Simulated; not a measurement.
# HgP3: the cost of one run

Computed with an electronic-structure code (DFT PBE, scalar-relativistic, plane waves, PAW, unless a step's input says otherwise).

## (1) The starting structure

The structure is hexagonal, space group P6/mmm (No. 191). The conventional cell has a = 4.446 Å, b = 4.446 Å, c = 4.693 Å, α = 90.00°, β = 90.00°, γ = 120.00°. Hg (site symmetry 6/mmm) is surrounded by 8 P at 2.35 to 2.57 Å. P (site symmetry 6/mmm) has 2 Hg at 2.35 Å as nearest neighbours. P (site symmetry -6m2) has 3 Hg at 2.57 Å and 3 P at 2.57 Å as nearest neighbours.

Coordinates:

```cif
data_structure
_symmetry_space_group_name_H-M 'P6/mmm'
_symmetry_Int_Tables_number 191
_cell_length_a 4.4464
_cell_length_b 4.4464
_cell_length_c 4.6927
_cell_angle_alpha 90.000
_cell_angle_beta 90.000
_cell_angle_gamma 120.000
_cell_volume 80.35
loop_
_atom_site_label
_atom_site_type_symbol
_atom_site_symmetry_multiplicity
_atom_site_Wyckoff_symbol
_atom_site_fract_x
_atom_site_fract_y
_atom_site_fract_z
_atom_site_occupancy
Hg1 Hg 1 a 0.00000 0.00000 0.00000 1
P1 P 1 b 0.00000 0.00000 0.50000 1
P2 P 2 c 0.33333 0.66667 0.00000 1
```

This is candidate A: anti-Li3N type (P6/mmm, No. 191).

(A quick probe on a coarse mesh, which set the mesh and smearing, is not shown.)

## (3) A loose first relaxation (candidate A)

input.yaml reads:

```yaml
crystal:
  lattice:
    - [4.4464077408, 0.0, 0.0]
    - [-2.2232038704, 3.8507020592, 0.0]
    - [0.0, 0.0, 4.6927219619]
  atoms:
    - { symbol: Hg, position: [0.0, 0.0, 0.0] }
    - { symbol: P, position: [0.0, 0.0, 0.5] }
    - { symbol: P, position: [0.3333333333, 0.6666666667, 0.0] }
    - { symbol: P, position: [0.6666666667, 0.3333333333, 0.0] }
basis:
  ecutwfc: 420
kpoints:
  mp_grid: { grid: [6, 6, 4] }
hamiltonian:
  xc: pbe
scf:
  occupations: { method: gaussian, width: 0.1 }
  lower_state_search: "off"
output:
  forces: true
  stress: true
  eigenvalues: true
relax:
  adjacent_minimum: "off"
  f_tol: 0.04
  max_steps: 70
  cell: { stress_tol: 0.4 }
```

Started as:

```bash
$ dft run input.yaml --threads 1 --pin off --max-ram 2560MiB --backend cpu --events-out ev --progress --plain --runs-dir out
```

**Question.** How long does this run take on 1 thread of Arm Neoverse V2, shared host, and how much memory does it need?

About 12 s, with a peak of 0.37 GiB.
